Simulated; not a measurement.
# An O vacancy in perovskite KNbO3, 39 atoms, charge 0

How high is the barrier for this jump? The start is relaxed, a band joins it to the far end, and PBEsol and HSE06 are the levels used.

Program: an electronic-structure code, PAW, plane waves. These are calculated values, not measurements.

### Step 1. The starting cell

39 atoms (8 K, 8 Nb, 23 O); a = 7.973 Å, b = 7.973 Å, c = 7.973 Å, α = 90.00°, β = 90.00°, γ = 90.00°. All atoms were shaken off their sites by about 0.02 Å along each axis. Defect site 1: (0.250, 0.250, 0.500).

Steps to follow: (2) PBEsol relaxation at the single k point (¼, ¼, ¼), on 1 × NVIDIA GB200 with 8 threads of Arm Neoverse-V2; (3) HSE06 single point at the single k point (¼, ¼, ¼), on 1 × NVIDIA GB200 with 8 threads of Arm Neoverse-V2; (4) PBEsol band at the single k point (¼, ¼, ¼), on 1 × NVIDIA GB200 with 8 threads of Arm Neoverse-V2; (5) HSE06 single point at the single k point (¼, ¼, ¼), on 1 × NVIDIA GB200 with 8 threads of Arm Neoverse-V2.

### Step 2. Relaxing the atoms with PBEsol

Input file in.yaml:

```yaml
crystal:
  lattice:
    - [7.972960, 0.000000, 0.000000]
    - [0.000000, 7.972960, 0.000000]
    - [0.000000, 0.000000, 7.972960]
  atoms:
    - { symbol: K, position: [0.997744, 0.000231, 0.997749] }
    - { symbol: K, position: [0.005159, 0.000574, 0.500852] }
    - { symbol: K, position: [0.000718, 0.493536, 0.000707] }
    - { symbol: K, position: [0.002666, 0.500371, 0.503552] }
    - { symbol: K, position: [0.496291, 0.005475, 0.998065] }
    - { symbol: K, position: [0.506584, 0.998348, 0.494663] }
    - { symbol: K, position: [0.499627, 0.496375, 0.997697] }
    - { symbol: K, position: [0.502410, 0.498489, 0.499598] }
    - { symbol: Nb, position: [0.245255, 0.248711, 0.246517] }
    - { symbol: Nb, position: [0.247614, 0.247821, 0.751072] }
    - { symbol: Nb, position: [0.252363, 0.747024, 0.246314] }
    - { symbol: Nb, position: [0.253008, 0.751194, 0.744459] }
    - { symbol: Nb, position: [0.749907, 0.248884, 0.248569] }
    - { symbol: Nb, position: [0.751922, 0.251864, 0.756027] }
    - { symbol: Nb, position: [0.750742, 0.751914, 0.249877] }
    - { symbol: Nb, position: [0.750785, 0.750284, 0.750585] }
    - { symbol: O, position: [0.252527, 0.249747, 0.002955] }
    - { symbol: O, position: [0.249232, 0.751165, 0.001148] }
    - { symbol: O, position: [0.251068, 0.746826, 0.503598] }
    - { symbol: O, position: [0.752694, 0.248605, 0.001966] }
    - { symbol: O, position: [0.747798, 0.246932, 0.499976] }
    - { symbol: O, position: [0.748034, 0.753233, 0.999657] }
    - { symbol: O, position: [0.748879, 0.746151, 0.503694] }
    - { symbol: O, position: [0.000421, 0.249863, 0.251534] }
    - { symbol: O, position: [0.998653, 0.251609, 0.749364] }
    - { symbol: O, position: [0.996858, 0.748747, 0.250074] }
    - { symbol: O, position: [0.001957, 0.749340, 0.747000] }
    - { symbol: O, position: [0.502519, 0.248207, 0.248429] }
    - { symbol: O, position: [0.505744, 0.250358, 0.753169] }
    - { symbol: O, position: [0.503509, 0.754162, 0.246313] }
    - { symbol: O, position: [0.503714, 0.749183, 0.745071] }
    - { symbol: O, position: [0.245939, 0.004777, 0.248116] }
    - { symbol: O, position: [0.243995, 0.999969, 0.742938] }
    - { symbol: O, position: [0.247499, 0.498706, 0.253124] }
    - { symbol: O, position: [0.251515, 0.495432, 0.749905] }
    - { symbol: O, position: [0.748892, 0.998720, 0.251095] }
    - { symbol: O, position: [0.749906, 0.000119, 0.750644] }
    - { symbol: O, position: [0.752137, 0.499856, 0.249649] }
    - { symbol: O, position: [0.749469, 0.500082, 0.744648] }
  symmetry: { detect: false }
kpoints:
  mp_grid: { grid: [1, 1, 1], shift: [0.25, 0.25, 0.25] }
hamiltonian:
  xc: pbesol
scf:
  occupations: { method: fermi_dirac, width: 0.01 }
relax:
  f_tol: 0.03
  max_steps: 80
  escape_saddle: false
  adjacent_minimum: "off"
output:
  forces: true
  eigenvalues: true
  populations: true
```

The run is started by

```console
> dft run in.yaml --threads 8 --pin off --max-ram 118750MiB --runs-dir r --events-out ev --progress --plain --backend cuda --devices 0, --max-vram 170GiB
```

From the report of the run (the log itself wasn't saved):

| item | value |
| --- | --- |
| plane waves | 9843 |
| k points | 1 |
| bands | 196 |
| electrons | 314 |
| SCF iterations of the last step | 6 |
| free energy (eV) | -61030.8134 |
| E at zero smearing (eV) | -61030.8134 |
| Fermi energy (eV) | 10.773 |
| largest force (eV/Å) | 0.022 on atom 10 |

It took 6.8 s on 1 × NVIDIA GB200 with 8 threads of Arm Neoverse-V2, shared host; peak host memory 1.6 GiB.

Recorded steps of the relaxation:

| accepted step | energy change (eV) | largest force component (eV/Å) | SCF cycles |
| --- | --- | --- | --- |
| 1 | 0.000 | 1.807 | 9 |
| 2 | -0.519 | 1.136 | 11 |
| 3 | -0.658 | 1.711 | 8 |
| 4 | -0.786 | 0.290 | 7 |
| 5 | -0.814 | 0.357 | 8 |
| 6 | -0.838 | 0.105 | 7 |
| 7 | -0.861 | 0.135 | 8 |
| 8 | -0.877 | 0.102 | 9 |
| 9 | -0.882 | 0.252 | 7 |
| 10 | -0.892 | 0.162 | 5 |
| 11 | -0.894 | 0.194 | 5 |
| 12 | -0.896 | 0.098 | 5 |
| 13 | -0.898 | 0.041 | 8 |
| 14 | -0.898 | 0.018 | 6 |

Largest shifts, less the median shift:

| atom | shift (Å) | dx | dy | dz |
| --- | --- | --- | --- | --- |
| O17 | 0.175 | 0.170 | -0.033 | -0.024 |
| Nb14 | 0.158 | -0.058 | -0.098 | -0.109 |
| Nb10 | 0.135 | -0.010 | 0.100 | 0.090 |
| Nb16 | 0.132 | -0.066 | -0.087 | -0.075 |
| Nb15 | 0.132 | -0.071 | -0.085 | -0.072 |
| Nb9 | 0.131 | -0.063 | -0.094 | -0.067 |
| Nb13 | 0.125 | -0.103 | -0.067 | -0.025 |
| O29 | 0.122 | -0.028 | 0.014 | -0.118 |

Neighbours of the vacant site, before and after:

| atom | before (Å) | after (Å) | own shift (Å) |
| --- | --- | --- | --- |
| Nb9 | 2.021 | 2.087 | 0.119 |
| Nb10 | 2.002 | 2.099 | 0.147 |
| O25 | 2.823 | 2.732 | 0.091 |
| O32 | 2.803 | 2.753 | 0.095 |
| O34 | 2.794 | 2.763 | 0.061 |
| O35 | 2.793 | 2.766 | 0.056 |
| O24 | 2.808 | 2.771 | 0.045 |
| O29 | 2.869 | 2.772 | 0.119 |

At the single k point (¼, ¼, ¼) the filled levels end at 10.568 eV and the empty ones begin at 10.979 eV, a spacing of 0.41 eV.

### Step 3. HSE06 on the final geometry

Input file in.yaml:

```yaml
crystal:
  lattice:
    - [7.972960, 0.000000, 0.000000]
    - [0.000000, 7.972960, 0.000000]
    - [0.000000, 0.000000, 7.972960]
  atoms:
    - { symbol: K, position: [0.994076, 0.995909, 0.998120] }
    - { symbol: K, position: [0.993857, 0.994771, 0.498555] }
    - { symbol: K, position: [0.993139, 0.501478, 0.998247] }
    - { symbol: K, position: [0.994008, 0.502388, 0.498837] }
    - { symbol: K, position: [0.499917, 0.995038, 0.997808] }
    - { symbol: K, position: [0.500119, 0.995699, 0.498107] }
    - { symbol: K, position: [0.500189, 0.500155, 0.998291] }
    - { symbol: K, position: [0.500260, 0.499659, 0.496969] }
    - { symbol: Nb, position: [0.237759, 0.238407, 0.238753] }
    - { symbol: Nb, position: [0.246724, 0.261866, 0.762926] }
    - { symbol: Nb, position: [0.242297, 0.737874, 0.249204] }
    - { symbol: Nb, position: [0.242989, 0.762173, 0.746897] }
    - { symbol: Nb, position: [0.737415, 0.241984, 0.245966] }
    - { symbol: Nb, position: [0.745090, 0.240996, 0.742963] }
    - { symbol: Nb, position: [0.742248, 0.742715, 0.241406] }
    - { symbol: Nb, position: [0.742860, 0.740853, 0.741802] }
    - { symbol: O, position: [0.274232, 0.247099, 0.000507] }
    - { symbol: O, position: [0.252255, 0.749629, 0.001745] }
    - { symbol: O, position: [0.254712, 0.749629, 0.501585] }
    - { symbol: O, position: [0.748988, 0.252652, 0.002079] }
    - { symbol: O, position: [0.755684, 0.253646, 0.499425] }
    - { symbol: O, position: [0.754245, 0.752781, 0.002604] }
    - { symbol: O, position: [0.752637, 0.752489, 0.503119] }
    - { symbol: O, position: [0.005298, 0.252093, 0.253173] }
    - { symbol: O, position: [0.007341, 0.250799, 0.742001] }
    - { symbol: O, position: [0.003676, 0.750254, 0.253174] }
    - { symbol: O, position: [0.003577, 0.753605, 0.752531] }
    - { symbol: O, position: [0.502121, 0.249192, 0.256156] }
    - { symbol: O, position: [0.502586, 0.253552, 0.738943] }
    - { symbol: O, position: [0.503488, 0.752323, 0.251613] }
    - { symbol: O, position: [0.504034, 0.750664, 0.753805] }
    - { symbol: O, position: [0.251393, 0.003128, 0.258532] }
    - { symbol: O, position: [0.255151, 0.002968, 0.744748] }
    - { symbol: O, position: [0.254019, 0.496642, 0.256541] }
    - { symbol: O, position: [0.251901, 0.497446, 0.743183] }
    - { symbol: O, position: [0.754751, 0.001770, 0.252142] }
    - { symbol: O, position: [0.752882, 0.002521, 0.752982] }
    - { symbol: O, position: [0.752745, 0.503223, 0.251806] }
    - { symbol: O, position: [0.755092, 0.502813, 0.753126] }
  symmetry: { detect: false }
kpoints:
  mp_grid: { grid: [1, 1, 1], shift: [0.25, 0.25, 0.25] }
hamiltonian:
  xc: hse06
scf:
  occupations: { method: fermi_dirac, width: 0.01 }
output:
  forces: true
  eigenvalues: true
  populations: true
  eigenstates: { kpoints: [[0.25, 0.25, 0.25]], e_range: [-6.0, 6.0], localisation: true }
```

The run is started by

```console
> dft run in.yaml --threads 8 --pin off --max-ram 118750MiB --runs-dir r --events-out ev --progress --plain --backend cuda --devices 0, --max-vram 170GiB
```

The log of this run was not kept. Its report gave:

| item | value |
| --- | --- |
| plane waves | 9843 |
| k points | 1 |
| bands | 196 |
| electrons | 314 |
| SCF iterations | 27 |
| outer exchange loops | 2 |
| free energy (eV) | -61828.8765 |
| E at zero smearing (eV) | -61828.8765 |
| Fermi energy (eV) | 10.939 |
| largest force (eV/Å) | 0.586 on atom 28 |

Run time: 7.3 s. Hardware: 1 × NVIDIA GB200 with 8 threads of Arm Neoverse-V2, shared host; peak host memory 2.3 GiB.

The program warns that the k points sampled are too few to trust the gap.

Top filled level 10.422 eV, lowest empty level 11.458 eV: 1.04 eV apart at the single k point (¼, ¼, ¼).

Frontier states and how far they spread:

| level (eV) | spin | filling | atoms sharing it | main element | its share | largest atom |
| --- | --- | --- | --- | --- | --- | --- |
| 0.00 | both | 2.00 | 7.6 | Nb | 0.64 | Nb9 (0.25) |
| 1.04 | both | 0.00 | 15.4 | Nb | 0.67 | Nb12 (0.11) |
| 1.05 | both | 0.00 | 12.3 | Nb | 0.65 | Nb12 (0.14) |
| 1.09 | both | 0.00 | 13.2 | Nb | 0.66 | Nb16 (0.15) |
| 1.12 | both | 0.00 | 12.5 | Nb | 0.65 | Nb16 (0.16) |
| 1.26 | both | 0.00 | 9.8 | Nb | 0.65 | Nb15 (0.18) |
| 1.50 | both | 0.00 | 11.5 | Nb | 0.62 | Nb10 (0.17) |


### Step 4. The band

Edit in.yaml of step 3 so:

```diff
@@ -49,9 +49,49 @@
 hamiltonian:
-  xc: hse06
+  xc: pbesol
 scf:
   occupations: { method: fermi_dirac, width: 0.01 }
-output:
-  forces: true
-  eigenvalues: true
-  populations: true
-  eigenstates: { kpoints: [[0.25, 0.25, 0.25]], e_range: [-6.0, 6.0], localisation: true }
+neb:
+  images: 5
+  f_tol: 0.06
+  max_iterations: 90
+  relax_end_points: true
+  final_atoms:
+    - { symbol: K, position: [0.994076, 0.995909, 0.998120] }
+    - { symbol: K, position: [0.993857, 0.994771, 0.498555] }
+    - { symbol: K, position: [0.993139, 0.501478, 0.998247] }
+    - { symbol: K, position: [0.994008, 0.502388, 0.498837] }
+    - { symbol: K, position: [0.499917, 0.995038, 0.997808] }
+    - { symbol: K, position: [0.500119, 0.995699, 0.498107] }
+    - { symbol: K, position: [0.500189, 0.500155, 0.998291] }
+    - { symbol: K, position: [0.500260, 0.499659, 0.496969] }
+    - { symbol: Nb, position: [0.237759, 0.238407, 0.238753] }
+    - { symbol: Nb, position: [0.246724, 0.261866, 0.762926] }
+    - { symbol: Nb, position: [0.242297, 0.737874, 0.249204] }
+    - { symbol: Nb, position: [0.242989, 0.762173, 0.746897] }
+    - { symbol: Nb, position: [0.737415, 0.241984, 0.245966] }
+    - { symbol: Nb, position: [0.745090, 0.240996, 0.742963] }
+    - { symbol: Nb, position: [0.742248, 0.742715, 0.241406] }
+    - { symbol: Nb, position: [0.742860, 0.740853, 0.741802] }
+    - { symbol: O, position: [0.274232, 0.247099, 0.000507] }
+    - { symbol: O, position: [0.252255, 0.749629, 0.001745] }
+    - { symbol: O, position: [0.254712, 0.749629, 0.501585] }
+    - { symbol: O, position: [0.748988, 0.252652, 0.002079] }
+    - { symbol: O, position: [0.755684, 0.253646, 0.499425] }
+    - { symbol: O, position: [0.754245, 0.752781, 0.002604] }
+    - { symbol: O, position: [0.752637, 0.752489, 0.503119] }
+    - { symbol: O, position: [0.005298, 0.252093, 0.253173] }
+    - { symbol: O, position: [0.250000, 0.250000, 0.500000] }
+    - { symbol: O, position: [0.003676, 0.750254, 0.253174] }
+    - { symbol: O, position: [0.003577, 0.753605, 0.752531] }
+    - { symbol: O, position: [0.502121, 0.249192, 0.256156] }
+    - { symbol: O, position: [0.502586, 0.253552, 0.738943] }
+    - { symbol: O, position: [0.503488, 0.752323, 0.251613] }
+    - { symbol: O, position: [0.504034, 0.750664, 0.753805] }
+    - { symbol: O, position: [0.251393, 0.003128, 0.258532] }
+    - { symbol: O, position: [0.255151, 0.002968, 0.744748] }
+    - { symbol: O, position: [0.254019, 0.496642, 0.256541] }
+    - { symbol: O, position: [0.251901, 0.497446, 0.743183] }
+    - { symbol: O, position: [0.754751, 0.001770, 0.252142] }
+    - { symbol: O, position: [0.752882, 0.002521, 0.752982] }
+    - { symbol: O, position: [0.752745, 0.503223, 0.251806] }
+    - { symbol: O, position: [0.755092, 0.502813, 0.753126] }
```

The run is started by

```console
> dft run in.yaml --threads 8 --pin off --max-ram 118750MiB --runs-dir r --events-out ev --progress --plain --backend cuda --devices 0, --max-vram 170GiB
```

Only the run's report was kept, not its log:

| item | value |
| --- | --- |
| plane waves | 9843 |
| k points | 1 |
| bands | 196 |
| electrons | 314 |
| SCF iterations of the last step | 7 |
| free energy (eV) | -61029.5678 |
| E at zero smearing (eV) | -61029.5656 |
| Fermi energy (eV) | 10.885 |
| largest force (eV/Å) | 0.022 on atom 15 |

Wall time 31 s (1 × NVIDIA GB200 with 8 threads of Arm Neoverse-V2, shared host); peak host memory 2 GiB.

Images of the final band:

| image | path (Å) | energy (eV) | O25: x | y | z (Å) |
| --- | --- | --- | --- | --- | --- |
| 0 | 0.00 | 0.000 | 0.058 | 1.999 | 5.916 |
| 1 | 0.55 | 0.270 | 0.192 | 1.991 | 5.548 |
| 2 | 1.11 | 0.979 | 0.485 | 1.999 | 5.142 |
| 3 | 1.66 | 1.246 | 0.849 | 2.002 | 4.764 |
| 4 | 2.21 | 0.958 | 1.181 | 2.018 | 4.435 |
| 5 | 2.75 | 0.221 | 1.587 | 2.028 | 4.160 |
| 6 | 3.30 | 0.000 | 1.956 | 2.027 | 4.011 |

At the highest image the nearest atoms to O25 are Nb10 at 1.79 Å, K4 at 2.44 Å, K2 at 2.46 Å, O35 at 2.69 Å, O33 at 2.72 Å.

The barrier read from these images is 1.25 eV, at the single k point (¼, ¼, ¼) in a cell of 39 atoms; the order of the top was left open.

### Step 5. HSE06 single point

Input file in.yaml:

```yaml
crystal:
  lattice:
    - [7.972960, 0.000000, 0.000000]
    - [0.000000, 7.972960, 0.000000]
    - [0.000000, 0.000000, 7.972960]
  atoms:
    - { symbol: K, position: [0.995764, 0.989395, 0.003600] }
    - { symbol: K, position: [0.992589, 0.984173, 0.494270] }
    - { symbol: K, position: [0.997852, 0.508684, 0.003632] }
    - { symbol: K, position: [0.992854, 0.515284, 0.492944] }
    - { symbol: K, position: [0.502666, 0.991700, 0.004749] }
    - { symbol: K, position: [0.501643, 0.989344, 0.498052] }
    - { symbol: K, position: [0.502444, 0.506029, 0.004824] }
    - { symbol: K, position: [0.500890, 0.509133, 0.496257] }
    - { symbol: Nb, position: [0.232484, 0.251598, 0.235755] }
    - { symbol: Nb, position: [0.262390, 0.247659, 0.759815] }
    - { symbol: Nb, position: [0.246496, 0.753793, 0.258364] }
    - { symbol: Nb, position: [0.251438, 0.746895, 0.758314] }
    - { symbol: Nb, position: [0.738467, 0.246556, 0.245514] }
    - { symbol: Nb, position: [0.736220, 0.246394, 0.739166] }
    - { symbol: Nb, position: [0.745830, 0.746486, 0.245117] }
    - { symbol: Nb, position: [0.752710, 0.744207, 0.745753] }
    - { symbol: O, position: [0.226277, 0.245261, 0.999218] }
    - { symbol: O, position: [0.254057, 0.751981, 0.007559] }
    - { symbol: O, position: [0.255446, 0.749048, 0.504512] }
    - { symbol: O, position: [0.750907, 0.252824, 0.991281] }
    - { symbol: O, position: [0.749098, 0.251997, 0.496537] }
    - { symbol: O, position: [0.754779, 0.751403, 0.000409] }
    - { symbol: O, position: [0.750988, 0.752549, 0.500411] }
    - { symbol: O, position: [0.996689, 0.247598, 0.249900] }
    - { symbol: O, position: [0.106498, 0.251136, 0.597541] }
    - { symbol: O, position: [0.002674, 0.748815, 0.251171] }
    - { symbol: O, position: [0.007989, 0.750960, 0.752543] }
    - { symbol: O, position: [0.492610, 0.246814, 0.251100] }
    - { symbol: O, position: [0.501929, 0.257716, 0.725985] }
    - { symbol: O, position: [0.502193, 0.749973, 0.250775] }
    - { symbol: O, position: [0.511763, 0.746114, 0.753289] }
    - { symbol: O, position: [0.249205, 0.003521, 0.263437] }
    - { symbol: O, position: [0.269259, 0.999003, 0.759169] }
    - { symbol: O, position: [0.251511, 0.492926, 0.261851] }
    - { symbol: O, position: [0.263198, 0.500657, 0.763089] }
    - { symbol: O, position: [0.749867, 0.000792, 0.247422] }
    - { symbol: O, position: [0.767538, 0.007256, 0.750231] }
    - { symbol: O, position: [0.749255, 0.500050, 0.248689] }
    - { symbol: O, position: [0.770617, 0.496760, 0.747126] }
  symmetry: { detect: false }
kpoints:
  mp_grid: { grid: [1, 1, 1], shift: [0.25, 0.25, 0.25] }
hamiltonian:
  xc: hse06
scf:
  occupations: { method: fermi_dirac, width: 0.01 }
output:
  forces: true
  eigenvalues: true
  populations: true
  eigenstates: { kpoints: [[0.25, 0.25, 0.25]], e_range: [-6.0, 6.0], localisation: true }
```

The run is started by

```console
> dft run in.yaml --threads 8 --pin off --max-ram 118750MiB --runs-dir r --events-out ev --progress --plain --backend cuda --devices 0, --max-vram 170GiB
```

The log of this run was not kept. Its report gave:

| item | value |
| --- | --- |
| plane waves | 9843 |
| k points | 1 |
| bands | 196 |
| electrons | 314 |
| SCF iterations | 37 |
| outer exchange loops | 2 |
| free energy (eV) | -61827.2629 |
| E at zero smearing (eV) | -61827.2629 |
| Fermi energy (eV) | 11.122 |
| largest force (eV/Å) | 0.615 on atom 25 |

Run time: 7.7 s. Hardware: 1 × NVIDIA GB200 with 8 threads of Arm Neoverse-V2, shared host; peak host memory 2.3 GiB.

The program warns that the k points sampled are too few to trust the gap.

At the single k point (¼, ¼, ¼) the filled levels end at 10.903 eV and the empty ones begin at 11.340 eV, a spacing of 0.44 eV.

The states next to the gap (eigenstates.tsv), from the top filled level:

| level (eV) | spin | filling | atoms sharing it | main element | its share | largest atom |
| --- | --- | --- | --- | --- | --- | --- |
| 0.00 | both | 2.00 | 14.4 | Nb | 0.67 | Nb10 (0.12) |
| 0.44 | both | 0.00 | 14.9 | Nb | 0.67 | Nb13 (0.12) |
| 0.55 | both | 0.00 | 12.8 | Nb | 0.67 | Nb13 (0.16) |
| 0.56 | both | 0.00 | 13.7 | Nb | 0.66 | Nb15 (0.15) |
| 0.60 | both | 0.00 | 13.2 | Nb | 0.66 | Nb15 (0.16) |
| 0.74 | both | 0.00 | 13.1 | Nb | 0.66 | Nb14 (0.14) |

### Step 6. Summary of results

```
                   level         time  top filled to lowest empty (eV)
      PBEsol, relaxation  6.8 s (GPU)                             0.41
                   HSE06  7.3 s (GPU)                             1.04
HSE06, at the band's top  7.7 s (GPU)                             0.44
```

| quantity | value |
| --- | --- |
| relaxation | 14 recorded steps, 0.90 eV gained |
| largest shift | 0.17 Å (O17) |
| barrier forwards, backwards | 1.25, 1.25 eV |
| jump | O by 2.69 Å |
| band iterations | 21 |
| top less start by HSE06 | 1.61 eV |

**Reading.** The relaxation lowers the energy by 0.90 eV; the largest shift is 0.17 Å (O17). The PBEsol barrier is 1.25 eV forwards and 1.25 eV back, about 48 times kT at 300 K. The cell's size and k points aren't converged for it. The program's check left the order of the top open. On the same two geometries HSE06 gives 1.61 eV. At the same k points, PBEsol gives a spacing 0.62 eV smaller than the 1.04 eV of HSE06. In a defect cell this spacing can involve defect levels, so it need not be the gap.
